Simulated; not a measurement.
# Zr2AlN3: what a guessed cell relaxes into, part 2 of 4

The task: take a trial cell of Zr2AlN3 to zero force and stress.

DFT PBE, scalar-relativistic, plane waves, PAW. Earlier steps stand in the parts before.

## (3) Coarse relaxation

input.yaml

```yaml
crystal:
  lattice:
    - [3.2003934, 1.84774799, 5.08332474]
    - [-3.2003934, 1.84774799, 5.08332474]
    - [0.0, -3.69549598, 5.08332474]
  atoms:
    - { symbol: Zr, position: [0.64651387, 0.64651387, 0.64651387] }
    - { symbol: Zr, position: [0.35348613, 0.35348613, 0.35348613] }
    - { symbol: Al, position: [0.0, 0.0, 0.0] }
    - { symbol: "N", position: [0.77465031, 0.77465031, 0.77465031] }
    - { symbol: "N", position: [0.22534969, 0.22534969, 0.22534969] }
    - { symbol: "N", position: [0.5, 0.5, 0.5] }
basis:
  ecutwfc: 420
kpoints:
  mp_grid: { grid: [3, 3, 3] }
hamiltonian:
  xc: pbe
scf:
  occupations: { method: gaussian, width: 0.1 }
  lower_state_search: "off"
output:
  forces: true
  stress: true
  eigenvalues: true
relax:
  adjacent_minimum: "off"
  f_tol: 0.04
  max_steps: 70
  cell: { stress_tol: 0.4 }
```

The run is started by

```
$ dft run input.yaml --threads 1 --pin off --max-ram 2560MiB --backend cpu --events-out ev --progress --plain --runs-dir out
```

Output:

```text
Warning: RAYON_NUM_THREADS=1 ignored (pool sized by the plan → 1); use --threads N
Engine: dft, x86_64-unknown-linux-gnu
Pseudopotentials: kind: paw
Pseudopotential: Zr, paw, valence charge 12, recommended cutoff 420 eV (normal), Zr.paw
Pseudopotential: Al, paw, valence charge 3, recommended cutoff 420 eV (normal), Al.paw
Pseudopotential: N, paw, valence charge 5, recommended cutoff 420 eV (normal), N.paw
Functional definition: PBE
  parameter kappa = 0.804
  parameter beta = 0.06672455060314922
  exchange = pbe_x(kappa = kappa, mu = beta*pi^2/3)
  correlation = pbe_c(beta = beta)
Crystal: 6 atoms, lattice volume = 180.362 Å³
Basis set: ecut = 420 eV, 3551 PW (Γ), exchange–correlation on 90×90×90 points (8 copies of the dense FFT grid, shifted against one another)
Bands: 27, of which v1, the nominal top of the filled ones, is band 21 counted from 1 (20 counted from 0)
Symmetry: 12 space group operations
Space group: R-3m (ITA 166), of the structure as read, at distance tolerance 5.6e-5 Å
k-points: 6 of 27
Non-local potential: Zr, projectors of the file, l = 0: 3, l = 1: 2, l = 2: 2, l = 3: 2
Non-local potential: Al, projectors of the file, l = 0: 2, l = 1: 2, l = 2: 1
Non-local potential: N, projectors of the file, l = 0: 2, l = 1: 2, l = 2: 1
PAW form: soft (Blöchl's): semilocal exchange-correlation on the pseudo side does not see the compensation charge
PAW one-centre angular grid: Zr, 590 points (default); XC on 64 Gauss nodes
PAW one-centre angular grid: Al, 110 points (default); XC on 64 Gauss nodes
PAW one-centre angular grid: N, 110 points (default); XC on 64 Gauss nodes
Initial density: superposition of atomic densities (neutral atoms: chi_scale 0, normalization atom), corrected by the library's trained network
Initial wavefunctions: pseudopotential atomic-orbital guess
Functional: x = pbe(κ = 0.804, μ = 0.2195149727645171), c = pbe(β = 0.06672455060314922)
SCF iter   1: F=—  HF=-10047.622720 eV  |F-HF|=—  |Δ(HF+E_count)|=         —  Δρ=2.00e-2  dr2=1.60e0  ethr=1.77e-3  ⟨swp⟩=6.0  Hψ=710  notcnv=0
preconditioner: auto → LDOS  [metal: Δε(μ)=0.012 eV  Ē_g=4.955 eV  σ=0.100 eV  W_gap=0.07  n_scr=26 (ndim 8)  ℏωp=14.1 eV  f_vac=0.019  D(μ)=12.50/eV (n_scr^D=136)  β→1.0]
SCF iter   2: F=—  HF=-10047.525741 eV  |F-HF|=—  |Δ(HF+E_count)|=   9.70e-2  Δρ=1.05e-2  dr2=8.48e-2  ethr=1.77e-3  ⟨swp⟩=1.5  Hψ=216  notcnv=0  defer=1
SCF iter   3: F=—  HF=-10047.548903 eV  |F-HF|=—  |Δ(HF+E_count)|=   2.32e-2  Δρ=9.69e-3  dr2=3.28e-1  ethr=2.02e-4  ⟨swp⟩=2.0  Hψ=248  notcnv=0  defer=1  recentre
SCF iter   4: F=—  HF=-10047.532186 eV  |F-HF|=—  |Δ(HF+E_count)|=   1.67e-2  Δρ=4.74e-3  dr2=6.70e-2  ethr=2.02e-4  ⟨swp⟩=2.0  Hψ=182  notcnv=0  defer=1
SCF iter   5: F=—  HF=-10047.530553 eV  |F-HF|=—  |Δ(HF+E_count)|=   1.63e-3  Δρ=3.30e-3  dr2=2.80e-2  ethr=1.60e-4  ⟨swp⟩=1.0  Hψ=161  notcnv=0  defer=1
SCF iter   6: F=—  HF=-10047.529190 eV  |F-HF|=—  |Δ(HF+E_count)|=   1.36e-3  Δρ=1.27e-3  dr2=5.15e-3  ethr=6.68e-5  ⟨swp⟩=1.0  Hψ=161  notcnv=0  defer=1
SCF iter   7: F=—  HF=-10047.529017 eV  |F-HF|=—  |Δ(HF+E_count)|=   1.73e-4  Δρ=3.22e-4  dr2=1.99e-4  ethr=1.23e-5  ⟨swp⟩=1.0  Hψ=161  notcnv=0  defer=1
SCF iter   8: F=—  HF=-10047.529046 eV  |F-HF|=—  |Δ(HF+E_count)|=   2.88e-5  Δρ=1.04e-4  dr2=2.74e-5  ethr=4.73e-7  ⟨swp⟩=2.0  Hψ=221  notcnv=0  defer=1
SCF iter   9: F=—  HF=-10047.529144 eV  |F-HF|=—  |Δ(HF+E_count)|=   9.79e-5  Δρ=2.88e-5  dr2=1.43e-6  ethr=6.51e-8  ⟨swp⟩=2.2  Hψ=203  notcnv=0  defer=1
SCF iter  10: F=—  HF=-10047.529144 eV  |F-HF|=—  |Δ(HF+E_count)|=   2.84e-8  Δρ=7.60e-6  dr2=1.02e-7  ethr=3.41e-9  ⟨swp⟩=2.0  Hψ=275  notcnv=0  defer=1
SCF iter  11: F=-10047.529144 eV  HF=-10047.529144 eV  |F-HF|=9.80e-9  |Δ(HF+E_count)|=   5.08e-9  Δρ=2.80e-6  dr2=2.09e-8  ethr=2.38e-10  ⟨swp⟩=5.5  Hψ=558  notcnv=0
SCF 1 converged in 11 iterations: F = -10047.529144 eV  dr2 = 2.09e-8
relax step   1: F+E_penalty+E_count = -10047.52914400 eV  Δ(F+E_penalty+E_count) = +0.000e0 eV  max|allowed force component| = 2.324e0 eV/Å  Δτ_max = 0.0000 Å  P = -11.116 GPa  Ω = 180.362 Å³  (11 SCF iters, dr2 threshold 1.00e-7 eV, accepted)
[... from here on, the SCF cycles and remarks between the steps are left out ...]
relax step   2: F+E_penalty+E_count = -10049.44969057 eV  Δ(F+E_penalty+E_count) = -1.921e0 eV  max|allowed force component| = 7.357e-1 eV/Å  Δτ_max = 0.1550 Å  P = -5.609 GPa  Ω = 158.767 Å³  energy of the carried Pulay correction = +2.322e-2 eV  (8 SCF iters, dr2 threshold 6.00e-7 eV, accepted)
relax step   3: F+E_penalty+E_count = -10050.19021493 eV  Δ(F+E_penalty+E_count) = -7.405e-1 eV  max|allowed force component| = 3.163e-1 eV/Å  Δτ_max = 0.0681 Å  P = -2.643 GPa  Ω = 141.620 Å³  energy of the carried Pulay correction = +4.390e-2 eV  (8 SCF iters, dr2 threshold 6.00e-7 eV, accepted)
relax step   4: F+E_penalty+E_count = -10050.97189409 eV  Δ(F+E_penalty+E_count) = -7.817e-1 eV  max|allowed force component| = 8.184e-1 eV/Å  Δτ_max = 0.0147 Å  P = -3.177 GPa  Ω = 129.533 Å³  energy of the carried Pulay correction = +5.985e-2 eV  (8 SCF iters, dr2 threshold 6.00e-7 eV, accepted)
relax step   5: F+E_penalty+E_count = -10051.87809655 eV  Δ(F+E_penalty+E_count) = -9.062e-1 eV  max|allowed force component| = 2.642e-1 eV/Å  Δτ_max = 0.1240 Å  P = -0.203 GPa  Ω = 119.087 Å³  energy of the carried Pulay correction = +7.467e-2 eV  (8 SCF iters, dr2 threshold 6.00e-7 eV, accepted)
relax step   6: F+E_penalty+E_count = -10052.74812522 eV  Δ(F+E_penalty+E_count) = -8.700e-1 eV  max|allowed force component| = 4.405e-1 eV/Å  Δτ_max = 0.1457 Å  P = +1.665 GPa  Ω = 113.281 Å³  energy of the carried Pulay correction = +8.336e-2 eV  (8 SCF iters, dr2 threshold 6.00e-7 eV, accepted)
relax step   7: F+E_penalty+E_count = -10053.44638000 eV  Δ(F+E_penalty+E_count) = -6.983e-1 eV  max|allowed force component| = 3.986e-1 eV/Å  Δτ_max = 0.1332 Å  P = +2.737 GPa  Ω = 110.610 Å³  energy of the carried Pulay correction = +8.747e-2 eV  (8 SCF iters, dr2 threshold 6.00e-7 eV, accepted)
relax step   8: F+E_penalty+E_count = -10054.00747528 eV  Δ(F+E_penalty+E_count) = -5.611e-1 eV  max|allowed force component| = 5.243e-1 eV/Å  Δτ_max = 0.0799 Å  P = +0.340 GPa  Ω = 109.142 Å³  energy of the carried Pulay correction = +8.976e-2 eV  (7 SCF iters, dr2 threshold 6.00e-7 eV, accepted)
relax step   9: F+E_penalty+E_count = -10054.59699241 eV  Δ(F+E_penalty+E_count) = -5.895e-1 eV  max|allowed force component| = 2.655e0 eV/Å  Δτ_max = 0.1860 Å  P = +5.636 GPa  Ω = 102.473 Å³  energy of the carried Pulay correction = +1.005e-1 eV  (9 SCF iters, dr2 threshold 6.00e-7 eV, accepted)
relax step  10: F+E_penalty+E_count = -10055.90413874 eV  Δ(F+E_penalty+E_count) = -1.307e0 eV  max|allowed force component| = 1.408e0 eV/Å  Δτ_max = 0.1063 Å  P = +3.252 GPa  Ω = 99.442 Å³  energy of the carried Pulay correction = +1.055e-1 eV  (10 SCF iters, dr2 threshold 6.00e-7 eV, accepted)
relax step  11: F+E_penalty+E_count = -10057.16457325 eV  Δ(F+E_penalty+E_count) = -1.260e0 eV  max|allowed force component| = 5.625e-1 eV/Å  Δτ_max = 0.0850 Å  P = +4.388 GPa  Ω = 93.737 Å³  energy of the carried Pulay correction = +1.152e-1 eV  (10 SCF iters, dr2 threshold 6.00e-7 eV, accepted)
relax step  12: F+E_penalty+E_count = -10058.04387977 eV  Δ(F+E_penalty+E_count) = -8.793e-1 eV  max|allowed force component| = 1.274e0 eV/Å  Δτ_max = 0.0323 Å  P = +5.779 GPa  Ω = 88.490 Å³  energy of the carried Pulay correction = +1.245e-1 eV  (9 SCF iters, dr2 threshold 6.00e-7 eV, accepted)
relax step  13: F+E_penalty+E_count = -10058.56395657 eV  Δ(F+E_penalty+E_count) = -5.201e-1 eV  max|allowed force component| = 1.048e0 eV/Å  Δτ_max = 0.0782 Å  P = +6.815 GPa  Ω = 85.668 Å³  energy of the carried Pulay correction = +1.297e-1 eV  (8 SCF iters, dr2 threshold 6.00e-7 eV, accepted)
relax step  14: F+E_penalty+E_count = -10058.82815015 eV  Δ(F+E_penalty+E_count) = -2.642e-1 eV  max|allowed force component| = 3.549e-1 eV/Å  Δτ_max = 0.0557 Å  P = +1.845 GPa  Ω = 84.584 Å³  energy of the carried Pulay correction = +1.317e-1 eV  (7 SCF iters, dr2 threshold 6.00e-7 eV, accepted)
relax step  15: F+E_penalty+E_count = -10058.85816169 eV  Δ(F+E_penalty+E_count) = -3.001e-2 eV  max|allowed force component| = 1.552e-1 eV/Å  Δτ_max = 0.0239 Å  P = -0.622 GPa  Ω = 85.393 Å³  energy of the carried Pulay correction = +1.302e-1 eV  (7 SCF iters, dr2 threshold 6.00e-7 eV, accepted)
relax step  16: F+E_penalty+E_count = -10058.86362287 eV  Δ(F+E_penalty+E_count) = -5.461e-3 eV  max|allowed force component| = 5.676e-2 eV/Å  Δτ_max = 0.0172 Å  P = +0.495 GPa  Ω = 84.084 Å³  energy of the carried Pulay correction = +1.326e-1 eV  (7 SCF iters, dr2 threshold 6.00e-7 eV, accepted)
relax step  17: F+E_penalty+E_count = -10058.86274664 eV  Δ(F+E_penalty+E_count) = +8.762e-4 eV  max|allowed force component| = 8.867e-2 eV/Å  Δτ_max = 0.0021 Å  P = -0.494 GPa  Ω = 84.808 Å³  energy of the carried Pulay correction = +1.313e-1 eV  (6 SCF iters, dr2 threshold 6.00e-7 eV, accepted)
relax step  18: F+E_penalty+E_count = -10058.86399065 eV  Δ(F+E_penalty+E_count) = -1.244e-3 eV  max|allowed force component| = 9.126e-3 eV/Å  Δτ_max = 0.0045 Å  P = -0.001 GPa  Ω = 84.593 Å³  energy of the carried Pulay correction = +1.317e-1 eV  (6 SCF iters, dr2 threshold 6.00e-7 eV, accepted)
relax step  19: F+E_penalty+E_count = -10059.77613073 eV  Δ(F+E_penalty+E_count) = -9.121e-1 eV  max|allowed force component| = 2.680e-1 eV/Å  Δτ_max = 0.0000 Å  P = +6.324 GPa  Ω = 84.593 Å³  stress off target by 1.89e1 GPa  SCF on the basis re-selected at this cell (its energy is not comparable with the rows above)  (9 SCF iters)
relax step  20: F+E_penalty+E_count = -10060.08429858 eV  Δ(F+E_penalty+E_count) = -3.082e-1 eV  max|allowed force component| = 4.910e-1 eV/Å  Δτ_max = 0.0310 Å  P = +4.037 GPa  Ω = 84.098 Å³  energy of the carried Pulay correction = +3.782e-5 eV  (6 SCF iters, dr2 threshold 6.00e-7 eV, accepted)
relax step  21: F+E_penalty+E_count = -10060.31886612 eV  Δ(F+E_penalty+E_count) = -2.346e-1 eV  max|allowed force component| = 2.577e-1 eV/Å  Δτ_max = 0.0413 Å  P = +2.427 GPa  Ω = 83.663 Å³  energy of the carried Pulay correction = -1.676e-5 eV  (7 SCF iters, dr2 threshold 6.00e-7 eV, accepted)
relax step  22: F+E_penalty+E_count = -10060.59730798 eV  Δ(F+E_penalty+E_count) = -2.784e-1 eV  max|allowed force component| = 2.439e-1 eV/Å  Δτ_max = 0.0430 Å  P = +2.822 GPa  Ω = 81.478 Å³  energy of the carried Pulay correction = +3.561e-3 eV  (8 SCF iters, dr2 threshold 6.00e-7 eV, accepted)
relax step  23: F+E_penalty+E_count = -10060.81441862 eV  Δ(F+E_penalty+E_count) = -2.171e-1 eV  max|allowed force component| = 7.626e-1 eV/Å  Δτ_max = 0.0453 Å  P = +4.322 GPa  Ω = 78.635 Å³  energy of the carried Pulay correction = +8.699e-3 eV  (8 SCF iters, dr2 threshold 6.00e-7 eV, accepted)
relax step  24: F+E_penalty+E_count = -10060.95244761 eV  Δ(F+E_penalty+E_count) = -1.380e-1 eV  max|allowed force component| = 4.884e-1 eV/Å  Δτ_max = 0.0514 Å  P = +4.007 GPa  Ω = 77.844 Å³  energy of the carried Pulay correction = +9.495e-3 eV  (7 SCF iters, dr2 threshold 6.00e-7 eV, accepted)
relax step  25: F+E_penalty+E_count = -10060.98110128 eV  Δ(F+E_penalty+E_count) = -2.865e-2 eV  max|allowed force component| = 2.213e-1 eV/Å  Δτ_max = 0.0180 Å  P = -1.813 GPa  Ω = 79.261 Å³  energy of the carried Pulay correction = +5.725e-3 eV  (6 SCF iters, dr2 threshold 6.00e-7 eV, accepted)
relax step  26: F+E_penalty+E_count = -10060.98905769 eV  Δ(F+E_penalty+E_count) = -7.956e-3 eV  max|allowed force component| = 3.421e-3 eV/Å  Δτ_max = 0.0009 Å  P = -0.015 GPa  Ω = 78.745 Å³  energy of the carried Pulay correction = +7.057e-3 eV  (6 SCF iters, dr2 threshold 6.00e-7 eV, accepted)
relax step  27: F+E_penalty+E_count = -10061.07334387 eV  Δ(F+E_penalty+E_count) = -8.429e-2 eV  max|allowed force component| = 7.383e-2 eV/Å  Δτ_max = 0.0000 Å  P = +0.947 GPa  Ω = 78.745 Å³  stress off target by 3.07e0 GPa  SCF on the basis re-selected at this cell (its energy is not comparable with the rows above)  (6 SCF iters)
relax step  28: F+E_penalty+E_count = -10061.07677264 eV  Δ(F+E_penalty+E_count) = -3.429e-3 eV  max|allowed force component| = 1.543e-1 eV/Å  Δτ_max = 0.0088 Å  P = +0.450 GPa  Ω = 78.486 Å³  energy of the carried Pulay correction = +4.209e-4 eV  (6 SCF iters, dr2 threshold 6.00e-7 eV, accepted)
relax step  29: F+E_penalty+E_count = -10061.07819559 eV  Δ(F+E_penalty+E_count) = -1.423e-3 eV  max|allowed force component| = 3.328e-3 eV/Å  Δτ_max = 0.0045 Å  P = +0.021 GPa  Ω = 78.835 Å³  energy of the carried Pulay correction = -3.104e-4 eV  (6 SCF iters, dr2 threshold 6.00e-7 eV, accepted)
relax step  30: F+E_penalty+E_count = -10061.07862074 eV  Δ(F+E_penalty+E_count) = -4.252e-4 eV  max|allowed force component| = 2.922e-3 eV/Å  Δτ_max = 0.0000 Å  P = +0.033 GPa  Ω = 78.835 Å³  stress off target by 8.06e-2 GPa  SCF on the basis re-selected at this cell (its energy is not comparable with the rows above)  (6 SCF iters)
basis re-selected at this cell: Δ(F+E_penalty+E_count) = -4.252e-4 eV, ΔP = +0.012 GPa vs the last step (what re-selecting the basis moved, of the pressure what is left beyond the Pulay correction that the steps carried, after the strain that the cell walked since its last selection, with what the two solves' SCF thresholds leave and, on support functions, any second-order correction that the steps lacked; it is no measure of the basis error at this ecutwfc). The dense FFT grid was sized anew with the basis: this SCF ran on 64×64×64 points, the steps before it on 60×60×60, so part of this shift can come from that change (see relax.cell in the input reference). This SCF's stress stands 8.06e-2 GPa from its target on what of the cell is left free (relax.cell.stress_tol is 4.00e-1 GPa) and its largest allowed force component is 2.92e-3 eV/Å (relax.f_tol is 4.00e-2 eV/Å): within both
SCF converged after 6 iterations
Free energy (F): -10061.078621 eV
Harris-Foulkes:  -10061.078621 eV  (|F-HF|=1.82e-12)
Internal energy: -10061.071511 eV  (E = F + TS)
E sigma→0 (E₀):  -10061.075066 eV
Entropy (-TS):   -0.007110 eV (-1.185 meV/atom)
Fermi energy:    12.545531 eV
--- Per-component energies (eV) ---
  E_band       = -153.628859
  E_kinetic    = 1088.244035
  E_local      = -1958.341099  (includes V_loc(G=0)·N_el)
  E_nonlocal   = 304.188001
  E_hartree    = 638.100665
  E_xc         = -546.468758
  E_vxc        = -644.249851  (∫ρ·V_xc dr)
  E_paw        = -6755.527849  (= ΣΔE_a)
  E_vpaw       = -219.671620  (= ΣTr[D̂ρ^β])
  E_aug_tail   = 0.000334  (compensation charges beyond the density's cutoff)
  E_ewald      = -2831.266839
  E_smearing   = -0.007110  (= −TS)
  E_closure    = 0.000000  (closes the sum)
  Σ components = -10061.078621   (vs F -10061.078621, Δ=0.00e0)
--- Forces (eV/Å), atoms counted from 1 ---
  atom   1  Zr    -0.00000000     0.00000000     0.00292220
  atom   2  Zr     0.00000000    -0.00000000    -0.00292220
  atom   3  Al     0.00000000    -0.00000000     0.00000000
  atom   4  N      0.00000000    -0.00000000    -0.00257949
  atom   5  N     -0.00000000     0.00000000     0.00257949
  atom   6  N      0.00000000     0.00000000     0.00000000
  max |Σ_I F_I| component: 1.85e-17 eV/Å
--- Stress (GPa, compression-positive) ---
        0.008748       0.000000      -0.000000
       -0.000000       0.008748       0.000000
       -0.000000       0.000000       0.080634
  P = ⅓ Tr σ = 0.0327 GPa (0.327 kbar)
--- Band table (eV; the first three rows and the last of 6) ---
  k-point 0: bands = ["-36.3948", "-36.3910", "-14.8306", "-14.6567", "-14.1721", "-14.1721", "-14.1644", "-14.1644", "-4.0375", "-2.2033", "-0.0292", "5.7323", "8.1611", "8.8862", "8.8862", "9.2770", "9.2770", "9.4685", "11.3107", "11.6236", "11.6236", "13.2901", "13.8789", "13.8789", "14.4375", "14.4375", "15.3479"]
[... 3 lines left out ...]
--- Relaxed structure (27 steps of the walk, 27 accepted, 3 SCFs on fresh bases) ---
  F+E_penalty+E_count = -10061.07862074 eV   max|allowed force component| = 2.922e-3 eV/Å   (the final SCF, on the basis selected at the relaxed cell)
  cell:  # Å, volume = 78.8350 Å³
    - [1.6049303361908438, 0.9266069616303804, 8.835188660917074]
    - [-1.6049303361908434, 0.9266069616303804, 8.835188660917074]
    - [2.0117339941678705e-16, -1.8532139232607607, 8.835188660917074]
  atoms:
    - { symbol: Zr, position: [0.5718145126838378, 0.5718145126838377, 0.5718145126838378] }
    - { symbol: Zr, position: [0.4281854873161627, 0.4281854873161625, 0.4281854873161626] }
    - { symbol: Al, position: [1.1991414791118805e-18, 1.1991414791118804e-18, 1.19914147911188e-18] }
    - { symbol: N, position: [0.7080572630222366, 0.7080572630222365, 0.7080572630222366] }
    - { symbol: N, position: [0.29194273697776335, 0.29194273697776324, 0.2919427369777633] }
    - { symbol: N, position: [0.5000000000000001, 0.5, 0.5000000000000001] }
```

Wall time 3.1 min (1 thread of Intel Xeon at 2.50GHz (Skylake/Cascade Lake), shared host); peak memory 0.55 GiB.

The steps of the relaxation:

```
step  E - E(step 1) (eV/cell)  largest force component (eV/Å)  pressure (GPa)  volume (Å³)
   1                   0.0000                          2.3237          -11.12       180.36
   2                  -1.9205                          0.7357           -5.61       158.77
   3                  -2.6611                          0.3163           -2.64       141.62
   4                  -3.4428                          0.8184           -3.18       129.53
   5                  -4.3490                          0.2642           -0.20       119.09
   6                  -5.2190                          0.4405            1.67       113.28
   7                  -5.9172                          0.3986            2.74       110.61
   8                  -6.4783                          0.5243            0.34       109.14
   9                  -7.0678                          2.6553            5.64       102.47
  10                  -8.3750                          1.4080            3.25        99.44
  11                  -9.6354                          0.5625            4.39        93.74
  12                 -10.5147                          1.2740            5.78        88.49
  13                 -11.0348                          1.0480            6.82        85.67
  14                 -11.2990                          0.3549            1.85        84.58
  15                 -11.3290                          0.1552           -0.62        85.39
  16                 -11.3345                          0.0568            0.49        84.08
  17                 -11.3336                          0.0887           -0.49        84.81
  18                 -11.3348                          0.0091            0.00        84.59
  19                 -12.2470                          0.2680            6.32        84.59
  20                 -12.5552                          0.4910            4.04        84.10
  21                 -12.7897                          0.2577            2.43        83.66
  22                 -13.0682                          0.2439            2.82        81.48
  23                 -13.2853                          0.7626            4.32        78.63
  24                 -13.4233                          0.4884            4.01        77.84
  25                 -13.4520                          0.2213           -1.81        79.26
  26                 -13.4599                          0.0034           -0.02        78.74
  27                 -13.5442                          0.0738            0.95        78.74
  28                 -13.5476                          0.1543            0.45        78.49
  29                 -13.5491                          0.0033            0.02        78.83
  30                 -13.5495                          0.0029            0.03        78.83
```

Step 1 is the start. Steps 19, 27, 30 each repeat the geometry before them on a plane-wave basis chosen anew, so the energy can jump there without any move.

Lengths and angles in the start's conventional setting:

|  | before | after | change |
| --- | --- | --- | --- |
| a (Å) | 6.401 | 3.210 | -49.9 % |
| b (Å) | 6.401 | 3.210 | -49.9 % |
| c (Å) | 15.250 | 26.506 | +73.8 % |
| volume (Å³/atom) | 30.06 | 13.14 | -56.3 % |
| shortest distance (Å) | 1.954 | 1.903 | -2.6 % |
| space group (0.01 Å) | R-3m | R-3m | same |

The run keeps the 12 symmetry operations of the start, so it could not have lowered the symmetry.

[end of part 2 of 4]
